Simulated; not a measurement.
# Ge3PdRu: one candidate of a structure search

The task: take a trial cell of Ge3PdRu to zero force and stress.

Program: an electronic-structure code. Level of theory: DFT PBE, scalar-relativistic, plane waves, PAW. These are calculated values, not measurements.

1 further run of the same task is left out (it didn't finish).

## Step 1: The structure to begin with

It takes space group P6/mmm (No. 191, hexagonal). The conventional cell has a = 4.510 Å, b = 4.510 Å, c = 4.744 Å, α = 90.00°, β = 90.00°, γ = 120.00°. Ge (site symmetry mmm) has 2 Ru at 2.26 Å and 4 Ge at 2.26 Å as nearest neighbours. Around Ru (site symmetry 6/mmm) lie 6 Ge at 2.26 Å and 2 Pd at 2.37 Å. Around Pd (site symmetry 6/mmm) lie 2 Ru at 2.37 Å.

Coordinates:

```
CELL_PARAMETERS angstrom
4.51044 0.00000 0.00000
-2.25522 3.90616 0.00000
0.00000 0.00000 4.74434
ATOMIC_POSITIONS crystal
Ge 0.50000 0.00000 0.00000
Ge 0.00000 0.50000 0.00000
Ge 0.50000 0.50000 0.00000
Ru 0.00000 0.00000 0.00000
Pd 0.00000 0.00000 0.50000
```

A structure generator made this guess: random cell by space group and Wyckoff sites (P6/mmm, No. 191). Its size is a rough estimate.

## Step 2: The guess as it stands, on a coarse mesh

input.yaml reads:

```yaml
crystal:
  lattice:
    - [4.51044318, 0.0, 0.0]
    - [-2.25522159, 3.90615838, 0.0]
    - [0.0, 0.0, 4.74434427]
  atoms:
    - { symbol: Ge, position: [0.5, 0.0, 0.0] }
    - { symbol: Ge, position: [0.0, 0.5, 0.0] }
    - { symbol: Ge, position: [0.5, 0.5, 0.0] }
    - { symbol: Ru, position: [0.0, 0.0, 0.0] }
    - { symbol: Pd, position: [0.0, 0.0, 0.5] }
basis:
  ecutwfc: 420
kpoints:
  mp_grid: { grid: [6, 6, 4] }
hamiltonian:
  xc: pbe
scf:
  occupations: { method: gaussian, width: 0.1 }
  lower_state_search: "off"
output:
  forces: true
  stress: true
  eigenvalues: true
```

On the command line:

```console
$ dft run input.yaml --threads 1 --pin off --max-ram 2560MiB --backend cpu --events-out ev --progress --plain --runs-dir out
```

What it wrote, shortened:

```text
[...]
SCF converged after 9 iterations
Free energy (F): -25728.030254 eV
[...]
E sigma→0 (E₀):  -25728.020276 eV
Entropy (-TS):   -0.019956 eV (-3.991 meV/atom)
Fermi energy:    15.143083 eV
[...]
--- Forces (eV/Å), atoms counted from 1 ---
  atom   1  Ge     0.00000000     0.00000000     0.00000000
  atom   2  Ge     0.00000000     0.00000000     0.00000000
  atom   3  Ge     0.00000000     0.00000000     0.00000000
  atom   4  Ru     0.00000000    -0.00000000     0.00000000
  atom   5  Pd     0.00000000     0.00000000     0.00000000
[...]
--- Stress (GPa, compression-positive) ---
       74.461603       0.000000       0.000000
        0.000000      74.461603       0.000000
        0.000000       0.000000      30.157242
  P = ⅓ Tr σ = 59.6935 GPa (596.935 kbar)
--- Band table (eV; the first three rows and the last of 21) ---
[...]
```

Run time: 4.8 s. Hardware: 1 thread of Intel Xeon Platinum 8259CL at 2.50GHz (Skylake/Cascade Lake), shared host; peak memory 0.46 GiB.

From the probe: pressure 59.7 GPa, largest force 0.00 eV/Å, gap on this mesh none (metal). A guess like this is first relaxed loosely on the coarse mesh.

## Step 3: Coarse relaxation

input.yaml, as its differences from that of step 2:

```diff
@@ -24 +24,6 @@
   eigenvalues: true
+relax:
+  adjacent_minimum: "off"
+  f_tol: 0.04
+  max_steps: 70
+  cell: { stress_tol: 0.4 }
```

On the command line:

```console
$ dft run input.yaml --threads 1 --pin off --max-ram 2560MiB --backend cpu --events-out ev --progress --plain --runs-dir out
```

What it wrote:

```text
Warning: RAYON_NUM_THREADS=1 ignored (pool sized by the plan → 1); use --threads N
Engine: dft, x86_64-unknown-linux-gnu
Pseudopotentials: kind: paw
Pseudopotential: Ge, paw, valence charge 14, recommended cutoff 420 eV (normal), Ge.paw
Pseudopotential: Ru, paw, valence charge 16, recommended cutoff 420 eV (normal), Ru.paw
Pseudopotential: Pd, paw, valence charge 18, recommended cutoff 420 eV (normal), Pd.paw
Functional definition: PBE
  parameter kappa = 0.804
  parameter beta = 0.06672455060314922
  exchange = pbe_x(kappa = kappa, mu = beta*pi^2/3)
  correlation = pbe_c(beta = beta)
Crystal: 5 atoms, lattice volume = 83.588 Å³
Basis set: ecut = 420 eV, 1629 PW (Γ), exchange–correlation on 64×64×64 points (8 copies of the dense FFT grid, shifted against one another)
Bands: 46, of which v1, the nominal top of the filled ones, is band 38 counted from 1 (37 counted from 0)
Symmetry: 24 space group operations
Space group: P6/mmm (ITA 191), of the structure as read, at distance tolerance 4.4e-5 Å
k-points: 21 of 144
Non-local potential: Ge, projectors of the file, l = 0: 2, l = 1: 2, l = 2: 3, l = 3: 1
Non-local potential: Ru, projectors of the file, l = 0: 3, l = 1: 2, l = 2: 2, l = 3: 1
Non-local potential: Pd, projectors of the file, l = 0: 2, l = 1: 2, l = 2: 2, l = 3: 1
PAW form: soft (Blöchl's): semilocal exchange-correlation on the pseudo side does not see the compensation charge
PAW one-centre angular grid: Ge, 590 points (default); XC on 64 Gauss nodes
PAW one-centre angular grid: Ru, 590 points (default); XC on 64 Gauss nodes
PAW one-centre angular grid: Pd, 590 points (default); XC on 64 Gauss nodes
Initial density: superposition of atomic densities (neutral atoms: chi_scale 0, normalization atom), corrected by the library's trained network
Initial wavefunctions: pseudopotential atomic-orbital guess
Functional: x = pbe(κ = 0.804, μ = 0.2195149727645171), c = pbe(β = 0.06672455060314922)
SCF iter   1: F=—  HF=-25728.111823 eV  |F-HF|=—  |Δ(HF+E_count)|=         —  Δρ=2.01e-2  dr2=4.03e-1  ethr=1.77e-3  ⟨swp⟩=6.1  Hψ=3587  notcnv=0
preconditioner: auto → LDOS  [insulator: Δε(μ)=0.131 eV  Ē_g=19.203 eV  σ=0.100 eV  W_gap=0.54  n_scr=22 (ndim 8)  ℏωp=31.5 eV  f_vac=0.108  D(μ)=1.84/eV (n_scr^D=8)  ε∞_Penn≈3.7  β→1.0]
SCF iter   2: F=—  HF=-25728.086233 eV  |F-HF|=—  |Δ(HF+E_count)|=   2.56e-2  Δρ=2.06e-2  dr2=4.86e-1  ethr=5.30e-4  ⟨swp⟩=2.2  Hψ=2014  notcnv=0  defer=48
SCF iter   3: F=—  HF=-25728.032582 eV  |F-HF|=—  |Δ(HF+E_count)|=   5.37e-2  Δρ=4.54e-3  dr2=2.34e-2  ethr=5.30e-4  ⟨swp⟩=2.0  Hψ=1213  notcnv=0  defer=48
SCF iter   4: F=—  HF=-25728.030576 eV  |F-HF|=—  |Δ(HF+E_count)|=   2.01e-3  Δρ=1.64e-3  dr2=3.16e-3  ethr=3.08e-5  ⟨swp⟩=1.3  Hψ=1136  notcnv=0  defer=44
SCF iter   5: F=—  HF=-25728.030293 eV  |F-HF|=—  |Δ(HF+E_count)|=   2.83e-4  Δρ=3.77e-4  dr2=5.50e-5  ethr=4.16e-6  ⟨swp⟩=2.0  Hψ=1453  notcnv=0  defer=44
SCF iter   6: F=—  HF=-25728.030257 eV  |F-HF|=—  |Δ(HF+E_count)|=   3.62e-5  Δρ=1.53e-4  dr2=2.66e-5  ethr=7.24e-8  ⟨swp⟩=2.0  Hψ=1696  notcnv=0  defer=44
SCF iter   7: F=—  HF=-25728.030254 eV  |F-HF|=—  |Δ(HF+E_count)|=   2.75e-6  Δρ=4.38e-5  dr2=1.48e-6  ethr=3.50e-8  ⟨swp⟩=2.0  Hψ=1471  notcnv=0  defer=44
SCF iter   8: F=—  HF=-25728.030254 eV  |F-HF|=—  |Δ(HF+E_count)|=   4.88e-8  Δρ=1.65e-5  dr2=2.59e-7  ethr=1.95e-9  ⟨swp⟩=2.0  Hψ=1543  notcnv=0  defer=44
SCF iter   9: F=-25728.030254 eV  HF=-25728.030254 eV  |F-HF|=5.88e-9  |Δ(HF+E_count)|=   1.99e-8  Δρ=3.50e-6  dr2=1.35e-8  ethr=1.32e-10  ⟨swp⟩=9.9  Hψ=3609  notcnv=0
SCF 1 converged in 9 iterations: F = -25728.030254 eV  dr2 = 1.35e-8
relax step   1: F+E_penalty+E_count = -25728.03025422 eV  Δ(F+E_penalty+E_count) = +0.000e0 eV  max|allowed force component| = 3.671e-29 eV/Å  Δτ_max = 0.0000 Å  P = +59.693 GPa  Ω = 83.588 Å³  (9 SCF iters, dr2 threshold 1.00e-7 eV, accepted)
Crystal: 5 atoms, lattice volume = 95.156 Å³
Basis set: ecut = 420 eV, 1847 PW (Γ), exchange–correlation on 64×64×64 points (8 copies of the dense FFT grid, shifted against one another)
Initial density: handed on by an earlier stage of this run
Initial wavefunctions: those handed on with the density
iter 1 solved again at ethr=1.35e-3 eV; its pass at ethr=3.10e-3 eV (dr2=1.03e0 eV) is discarded
SCF iter   1: F=—  HF=-25731.292030 eV  |F-HF|=—  |Δ(HF+E_count)|=         —  Δρ=2.06e-2  dr2=1.03e0  ethr=1.35e-3  ⟨swp⟩=1.0  Hψ=4513  notcnv=0
preconditioner: auto → LDOS  [insulator: Δε(μ)=0.227 eV  Ē_g=18.370 eV  σ=0.100 eV  W_gap=0.53  n_scr=22 (ndim 8)  ℏωp=29.5 eV  f_vac=0.126  D(μ)=1.51/eV (n_scr^D=8)  ε∞_Penn≈3.6  β→1.0]
SCF iter   2: F=—  HF=-25732.116829 eV  |F-HF|=—  |Δ(HF+E_count)|=   8.25e-1  Δρ=9.02e-2  dr2=1.51e1  ethr=1.35e-3  ⟨swp⟩=3.2  Hψ=1832  notcnv=0  defer=1  recentre
SCF iter   3: F=—  HF=-25731.206225 eV  |F-HF|=—  |Δ(HF+E_count)|=   9.11e-1  Δρ=1.55e-2  dr2=5.48e-1  ethr=1.35e-3  ⟨swp⟩=3.0  Hψ=1502  notcnv=0  defer=33
SCF iter   4: F=—  HF=-25731.136218 eV  |F-HF|=—  |Δ(HF+E_count)|=   7.00e-2  Δρ=2.54e-3  dr2=1.64e-2  ethr=7.22e-4  ⟨swp⟩=1.9  Hψ=1187  notcnv=0  defer=43
SCF iter   5: F=—  HF=-25731.138372 eV  |F-HF|=—  |Δ(HF+E_count)|=   2.15e-3  Δρ=4.99e-3  dr2=4.93e-2  ethr=2.15e-5  ⟨swp⟩=2.0  Hψ=1227  notcnv=0  defer=43
SCF iter   6: F=—  HF=-25731.134457 eV  |F-HF|=—  |Δ(HF+E_count)|=   3.91e-3  Δρ=9.22e-4  dr2=1.83e-3  ethr=2.15e-5  ⟨swp⟩=2.4  Hψ=1339  notcnv=0  defer=43
SCF iter   7: F=—  HF=-25731.134307 eV  |F-HF|=—  |Δ(HF+E_count)|=   1.50e-4  Δρ=2.55e-4  dr2=5.53e-5  ethr=2.40e-6  ⟨swp⟩=2.1  Hψ=1284  notcnv=0  defer=43
SCF iter   8: F=—  HF=-25731.134147 eV  |F-HF|=—  |Δ(HF+E_count)|=   1.60e-4  Δρ=6.52e-5  dr2=5.12e-6  ethr=7.27e-8  ⟨swp⟩=1.6  Hψ=1040  notcnv=0  defer=43
SCF iter   9: F=-25731.134148 eV  HF=-25731.134149 eV  |F-HF|=1.05e-7  |Δ(HF+E_count)|=   1.16e-6  Δρ=2.16e-5  dr2=3.54e-7  ethr=6.58e-10  ⟨swp⟩=9.2  Hψ=4400  notcnv=0
SCF 2 converged in 9 iterations: F = -25731.134148 eV  dr2 = 3.54e-7
relax step   2: F+E_penalty+E_count = -25731.13414840 eV  Δ(F+E_penalty+E_count) = -3.104e0 eV  max|allowed force component| = 3.384e-30 eV/Å  Δτ_max = 0.0000 Å  P = +26.485 GPa  Ω = 95.156 Å³  energy of the carried Pulay correction = -5.255e-3 eV  (9 SCF iters, dr2 threshold 5.00e-7 eV, accepted)
Crystal: 5 atoms, lattice volume = 107.275 Å³
Basis set: ecut = 420 eV, 2111 PW (Γ), exchange–correlation on 64×64×64 points (8 copies of the dense FFT grid, shifted against one another)
iter 1 solved again at ethr=9.06e-4 eV; its pass at ethr=3.10e-3 eV (dr2=6.89e-1 eV) is discarded
SCF iter   1: F=—  HF=-25732.505121 eV  |F-HF|=—  |Δ(HF+E_count)|=         —  Δρ=1.59e-2  dr2=6.86e-1  ethr=9.06e-4  ⟨swp⟩=1.0  Hψ=4261  notcnv=0
preconditioner: auto → LDOS  [metal: Δε(μ)=0.092 eV  Ē_g=17.735 eV  σ=0.100 eV  W_gap=0.44  n_scr=28 (ndim 8)  ℏωp=27.8 eV  f_vac=0.146  D(μ)=2.81/eV (n_scr^D=20)  β→1.0]
SCF iter   2: F=—  HF=-25732.470354 eV  |F-HF|=—  |Δ(HF+E_count)|=   3.48e-2  Δρ=1.57e-2  dr2=4.45e-1  ethr=9.03e-4  ⟨swp⟩=2.1  Hψ=1241  notcnv=0
SCF iter   3: F=—  HF=-25732.443380 eV  |F-HF|=—  |Δ(HF+E_count)|=   2.70e-2  Δρ=5.36e-3  dr2=5.15e-2  ethr=5.86e-4  ⟨swp⟩=2.0  Hψ=1270  notcnv=0  defer=14
SCF iter   4: F=—  HF=-25732.440104 eV  |F-HF|=—  |Δ(HF+E_count)|=   3.28e-3  Δρ=1.79e-3  dr2=6.03e-3  ethr=6.78e-5  ⟨swp⟩=1.2  Hψ=931  notcnv=0  defer=14
SCF iter   5: F=—  HF=-25732.439674 eV  |F-HF|=—  |Δ(HF+E_count)|=   4.30e-4  Δρ=4.13e-4  dr2=1.97e-4  ethr=7.94e-6  ⟨swp⟩=1.4  Hψ=941  notcnv=0  defer=14
SCF iter   6: F=—  HF=-25732.439558 eV  |F-HF|=—  |Δ(HF+E_count)|=   1.16e-4  Δρ=1.29e-4  dr2=1.99e-5  ethr=2.59e-7  ⟨swp⟩=2.0  Hψ=1524  notcnv=0  defer=14
SCF iter   7: F=—  HF=-25732.439552 eV  |F-HF|=—  |Δ(HF+E_count)|=   5.65e-6  Δρ=3.93e-5  dr2=1.99e-6  ethr=2.62e-8  ⟨swp⟩=2.0  Hψ=1477  notcnv=0  defer=14
SCF iter   8: F=-25732.439552 eV  HF=-25732.439552 eV  |F-HF|=1.20e-10  |Δ(HF+E_count)|=   3.48e-7  Δρ=5.28e-6  dr2=1.57e-8  ethr=6.58e-10  ⟨swp⟩=8.0  Hψ=3738  notcnv=0
SCF 3 converged in 8 iterations: F = -25732.439552 eV  dr2 = 1.57e-8
relax step   3: F+E_penalty+E_count = -25732.43955228 eV  Δ(F+E_penalty+E_count) = -1.305e0 eV  max|allowed force component| = 8.046e-30 eV/Å  Δτ_max = 0.0000 Å  P = +9.227 GPa  Ω = 107.275 Å³  energy of the carried Pulay correction = -1.005e-2 eV  (8 SCF iters, dr2 threshold 5.00e-7 eV, accepted)
[... 12 lines left out ...]
relax step   4: F+E_penalty+E_count = -25732.72607895 eV  Δ(F+E_penalty+E_count) = -2.865e-1 eV  max|allowed force component| = 1.283e-29 eV/Å  Δτ_max = 0.0000 Å  P = +1.769 GPa  Ω = 114.604 Å³  energy of the carried Pulay correction = -1.273e-2 eV  (7 SCF iters, dr2 threshold 5.00e-7 eV, accepted)
[... 12 lines left out ...]
relax step   5: F+E_penalty+E_count = -25732.75627900 eV  Δ(F+E_penalty+E_count) = -3.020e-2 eV  max|allowed force component| = 3.261e-30 eV/Å  Δτ_max = 0.0000 Å  P = -0.049 GPa  Ω = 116.396 Å³  energy of the carried Pulay correction = -1.340e-2 eV  (7 SCF iters, dr2 threshold 5.00e-7 eV, accepted)
[... 12 lines left out ...]
relax step   6: F+E_penalty+E_count = -25732.76264924 eV  Δ(F+E_penalty+E_count) = -6.370e-3 eV  max|allowed force component| = 1.090e-28 eV/Å  Δτ_max = 0.0000 Å  P = +0.266 GPa  Ω = 115.443 Å³  energy of the carried Pulay correction = -1.317e-2 eV  (7 SCF iters, dr2 threshold 5.00e-7 eV, accepted)
[... 11 lines left out ...]
relax step   7: F+E_penalty+E_count = -25732.76391223 eV  Δ(F+E_penalty+E_count) = -1.263e-3 eV  max|allowed force component| = 1.760e-29 eV/Å  Δτ_max = 0.0000 Å  P = +0.013 GPa  Ω = 115.889 Å³  energy of the carried Pulay correction = -1.330e-2 eV  (6 SCF iters, dr2 threshold 5.00e-7 eV, accepted)
[... 14 lines left out ...]
relax step   8: F+E_penalty+E_count = -25732.87961412 eV  Δ(F+E_penalty+E_count) = -1.157e-1 eV  max|allowed force component| = 8.730e-30 eV/Å  Δτ_max = 0.0000 Å  P = +1.977 GPa  Ω = 115.889 Å³  stress off target by 2.43e0 GPa  SCF on the basis re-selected at this cell (its energy is not comparable with the rows above)  (9 SCF iters)
[... 13 lines left out ...]
relax step   9: F+E_penalty+E_count = -25732.90041995 eV  Δ(F+E_penalty+E_count) = -2.081e-2 eV  max|allowed force component| = 6.574e-30 eV/Å  Δτ_max = 0.0000 Å  P = +0.282 GPa  Ω = 118.576 Å³  energy of the carried Pulay correction = -6.831e-4 eV  (7 SCF iters, dr2 threshold 5.00e-7 eV, accepted)
iter 1 solved again at ethr=2.90e-7 eV; its pass at ethr=3.10e-3 eV (dr2=2.21e-4 eV) is discarded
SCF iter   1: F=—  HF=-25732.884331 eV  |F-HF|=—  |Δ(HF+E_count)|=         —  Δρ=6.89e-4  dr2=7.38e-5  ethr=2.90e-7  ⟨swp⟩=3.4  Hψ=5584  notcnv=0
preconditioner: auto → LDOS  [metal: Δε(μ)=0.090 eV  Ē_g=17.136 eV  σ=0.100 eV  W_gap=0.41  n_scr=28 (ndim 8)  ℏωp=26.4 eV  f_vac=0.159  D(μ)=5.07/eV (n_scr^D=40)  β→1.0]
SCF iter   2: F=—  HF=-25732.900966 eV  |F-HF|=—  |Δ(HF+E_count)|=   1.66e-2  Δρ=2.25e-4  dr2=1.17e-4  ethr=9.71e-8  ⟨swp⟩=3.0  Hψ=1381  notcnv=0
SCF iter   3: F=—  HF=-25732.900959 eV  |F-HF|=—  |Δ(HF+E_count)|=   6.44e-6  Δρ=4.19e-5  dr2=7.16e-6  ethr=9.71e-8  ⟨swp⟩=2.0  Hψ=1159  notcnv=0
SCF iter   4: F=—  HF=-25732.900958 eV  |F-HF|=—  |Δ(HF+E_count)|=   1.44e-6  Δρ=4.60e-5  dr2=4.11e-6  ethr=9.43e-9  ⟨swp⟩=2.1  Hψ=1214  notcnv=0
SCF iter   5: F=—  HF=-25732.900958 eV  |F-HF|=—  |Δ(HF+E_count)|=   5.75e-7  Δρ=8.55e-6  dr2=1.23e-7  ethr=5.40e-9  ⟨swp⟩=2.1  Hψ=1319  notcnv=0
SCF iter   6: F=—  HF=-25732.900958 eV  |F-HF|=—  |Δ(HF+E_count)|=   4.44e-8  Δρ=4.30e-6  dr2=2.63e-8  ethr=1.61e-10  ⟨swp⟩=2.0  Hψ=1607  notcnv=0
SCF iter   7: F=—  HF=-25732.900958 eV  |F-HF|=—  |Δ(HF+E_count)|=   1.26e-8  Δρ=2.33e-6  dr2=9.23e-9  ethr=3.46e-11  ⟨swp⟩=2.0  Hψ=1587  notcnv=0
SCF iter   8: F=-25732.900958 eV  HF=-25732.900958 eV  |F-HF|=1.71e-9  |Δ(HF+E_count)|=   8.20e-9  Δρ=9.50e-7  dr2=1.58e-9  ethr=4.21e-12  ⟨swp⟩=3.5  Hψ=3165  notcnv=0
SCF 10 converged in 8 iterations: F = -25732.900958 eV  dr2 = 1.58e-9
relax step  10: F+E_penalty+E_count = -25732.90095831 eV  Δ(F+E_penalty+E_count) = -5.384e-4 eV  max|allowed force component| = 3.366e-30 eV/Å  Δτ_max = 0.0000 Å  P = +0.265 GPa  Ω = 118.576 Å³  stress off target by 3.34e-1 GPa  SCF on the basis re-selected at this cell (its energy is not comparable with the rows above)  (8 SCF iters)
basis re-selected at this cell: Δ(F+E_penalty+E_count) = -5.384e-4 eV, ΔP = -0.017 GPa vs the last step (what re-selecting the basis moved, of the pressure what is left beyond the Pulay correction that the steps carried, after the strain that the cell walked since its last selection, with what the two solves' SCF thresholds leave and, on support functions, any second-order correction that the steps lacked; it is no measure of the basis error at this ecutwfc). This SCF's stress stands 3.34e-1 GPa from its target on what of the cell is left free (relax.cell.stress_tol is 4.00e-1 GPa) and its largest allowed force component is 3.37e-30 eV/Å (relax.f_tol is 4.00e-2 eV/Å): within both
SCF converged after 8 iterations
Free energy (F): -25732.900958 eV
Harris-Foulkes:  -25732.900958 eV  (|F-HF|=1.71e-9)
Internal energy: -25732.875596 eV  (E = F + TS)
E sigma→0 (E₀):  -25732.888277 eV
Entropy (-TS):   -0.025362 eV (-5.072 meV/atom)
Fermi energy:    9.148659 eV
--- Per-component energies (eV) ---
  E_band       = -1026.017556
  E_kinetic    = 1361.816401
  E_local      = -13367.185140  (includes V_loc(G=0)·N_el)
  E_nonlocal   = 1815.024152
  E_hartree    = 5643.646743
  E_xc         = -582.648334
  E_vxc        = -639.805343  (∫ρ·V_xc dr)
  E_paw        = -13267.489277  (= ΣΔE_a)
  E_vpaw       = -1483.163459  (= ΣTr[D̂ρ^β])
  E_aug_tail   = 0.000962  (compensation charges beyond the density's cutoff)
  E_ewald      = -7336.041104
  E_smearing   = -0.025362  (= −TS)
  E_closure    = 0.000000  (closes the sum)
  Σ components = -25732.900958   (vs F -25732.900958, Δ=0.00e0)
--- Forces (eV/Å), atoms counted from 1 ---
  atom   1  Ge     0.00000000     0.00000000     0.00000000
  atom   2  Ge     0.00000000     0.00000000     0.00000000
  atom   3  Ge     0.00000000     0.00000000     0.00000000
  atom   4  Ru     0.00000000    -0.00000000     0.00000000
  atom   5  Pd    -0.00000000     0.00000000     0.00000000
  max |Σ_I F_I| component: 4.47e-30 eV/Å
--- Stress (GPa, compression-positive) ---
        0.334065       0.000000       0.000000
       -0.000000       0.334065       0.000000
        0.000000       0.000000       0.125899
  P = ⅓ Tr σ = 0.2647 GPa (2.647 kbar)
--- Band table (eV; the first three rows and the last of 21) ---
  k-point 0: bands = ["-74.0527", "-63.5503", "-40.0604", "-39.7029", "-39.7029", "-33.6928", "-33.6928", "-33.3759", "-16.1158", "-16.0331", "-16.0331", "-15.9999", "-15.9177", "-15.9072", "-15.9072", "-15.8338", "-15.8338", "-15.8249", "-15.8249", "-15.8134", "-15.7838", "-15.7838", "-15.6665", "-3.1825", "2.4212", "2.4212", "3.6841", "5.0233", "5.9128", "5.9128", "5.9962", "5.9962", "6.3428", "8.0016", "8.0016", "8.2554", "9.0262", "9.0262", "9.2440", "9.2440", "10.0298", "11.6872", "11.6872", "13.8050", "15.6797", "15.7575"]
  k-point 1: bands = ["-74.0527", "-63.5505", "-40.0542", "-39.7029", "-39.7029", "-33.6929", "-33.6929", "-33.3874", "-16.1158", "-16.0331", "-16.0331", "-15.9999", "-15.9176", "-15.9072", "-15.9072", "-15.8338", "-15.8338", "-15.8249", "-15.8249", "-15.8134", "-15.7838", "-15.7838", "-15.6665", "-3.1498", "2.4507", "2.4507", "3.7015", "5.3073", "5.6957", "5.6957", "5.9898", "6.5192", "6.5192", "7.8795", "7.8795", "8.5337", "8.7779", "8.7779", "9.0405", "9.0405", "10.3260", "11.6004", "11.6004", "13.0523", "14.8505", "15.4980"]
  k-point 2: bands = ["-74.0526", "-63.5507", "-40.0479", "-39.7028", "-39.7028", "-33.6931", "-33.6931", "-33.3989", "-16.1157", "-16.0331", "-16.0331", "-16.0000", "-15.9175", "-15.9073", "-15.9073", "-15.8338", "-15.8338", "-15.8248", "-15.8248", "-15.8134", "-15.7838", "-15.7838", "-15.6665", "-3.1165", "2.4810", "2.4810", "3.7192", "5.0432", "5.6334", "5.6334", "7.1031", "7.1031", "7.2766", "7.3901", "7.7592", "7.7592", "8.1049", "8.1049", "9.0551", "9.0551", "10.9393", "11.5228", "11.5228", "12.1649", "14.3425", "15.2381"]
  k-point 20: bands = ["-74.0526", "-63.5506", "-40.0479", "-39.7028", "-39.7028", "-33.6951", "-33.6951", "-33.3990", "-15.9898", "-15.9898", "-15.9702", "-15.9388", "-15.9388", "-15.8705", "-15.8696", "-15.8673", "-15.8668", "-15.8668", "-15.8388", "-15.8388", "-15.8054", "-15.8054", "-15.7975", "-1.1818", "-1.1818", "1.1861", "5.3287", "5.3287", "5.9758", "5.9758", "7.1378", "7.3459", "7.5701", "7.5701", "7.8863", "7.8863", "8.2092", "8.3885", "9.4130", "9.4130", "9.7293", "9.7293", "13.2260", "14.0898", "15.3527", "15.3527"]
--- Relaxed structure (8 steps of the walk, 8 accepted, 2 SCFs on fresh bases) ---
  F+E_penalty+E_count = -25732.90095831 eV   max|allowed force component| = 3.366e-30 eV/Å   (the final SCF, on the basis selected at the relaxed cell)
  cell:  # Å, volume = 118.5764 Å³
    - [5.187656425422305, -1.1295537808265126e-32, 0.0]
    - [-2.5938282127111525, 4.492642250521289, 1.6083701753011e-17]
    - [0.0, 1.9534952468911903e-17, 5.087743579738105]
  atoms:
    - { symbol: Ge, position: [0.5, -5.284233733539093e-35, -3.338285535618679e-67] }
    - { symbol: Ge, position: [-3.43646026597075e-36, 0.5, 0.0] }
    - { symbol: Ge, position: [0.5, 0.5, 0.0] }
    - { symbol: Ru, position: [3.4894617136362995e-35, 1.114433402751854e-34, 0.0] }
    - { symbol: Pd, position: [0.0, 0.0, 0.49999999999999994] }
```

It took 59 s on 1 thread of Intel Xeon Platinum 8259CL at 2.50GHz (Skylake/Cascade Lake), shared host; peak memory 0.52 GiB.

The steps of the relaxation:

| step | E - E(step 1) (eV/cell) | largest force component (eV/Å) | pressure (GPa) | volume (Å³) |
| --- | --- | --- | --- | --- |
| 1 | 0.0000 | 0.0000 | 59.69 | 83.59 |
| 2 | -3.1039 | 0.0000 | 26.49 | 95.16 |
| 3 | -4.4093 | 0.0000 | 9.23 | 107.28 |
| 4 | -4.6958 | 0.0000 | 1.77 | 114.60 |
| 5 | -4.7260 | 0.0000 | -0.05 | 116.40 |
| 6 | -4.7324 | 0.0000 | 0.27 | 115.44 |
| 7 | -4.7337 | 0.0000 | 0.01 | 115.89 |
| 8 | -4.8494 | 0.0000 | 1.98 | 115.89 |
| 9 | -4.8702 | 0.0000 | 0.28 | 118.58 |
| 10 | -4.8707 | 0.0000 | 0.26 | 118.58 |

Step 1 is the start. Steps 8, 10 each repeat the geometry before them on a plane-wave basis chosen anew, so the energy can jump there without any move.

|  | before | after | change |
| --- | --- | --- | --- |
| a (Å) | 4.510 | 5.188 | +15.0 % |
| b (Å) | 4.510 | 5.188 | +15.0 % |
| c (Å) | 4.744 | 5.088 | +7.2 % |
| volume (Å³/atom) | 16.72 | 23.72 | +41.9 % |
| shortest distance (Å) | 2.255 | 2.544 | +12.8 % |
| space group (0.01 Å) | P6/mmm | P6/mmm | same |

Forces and stress were held to the start's 24 operations: a distortion of lower symmetry was not tested.

[end of part 1 of 2]
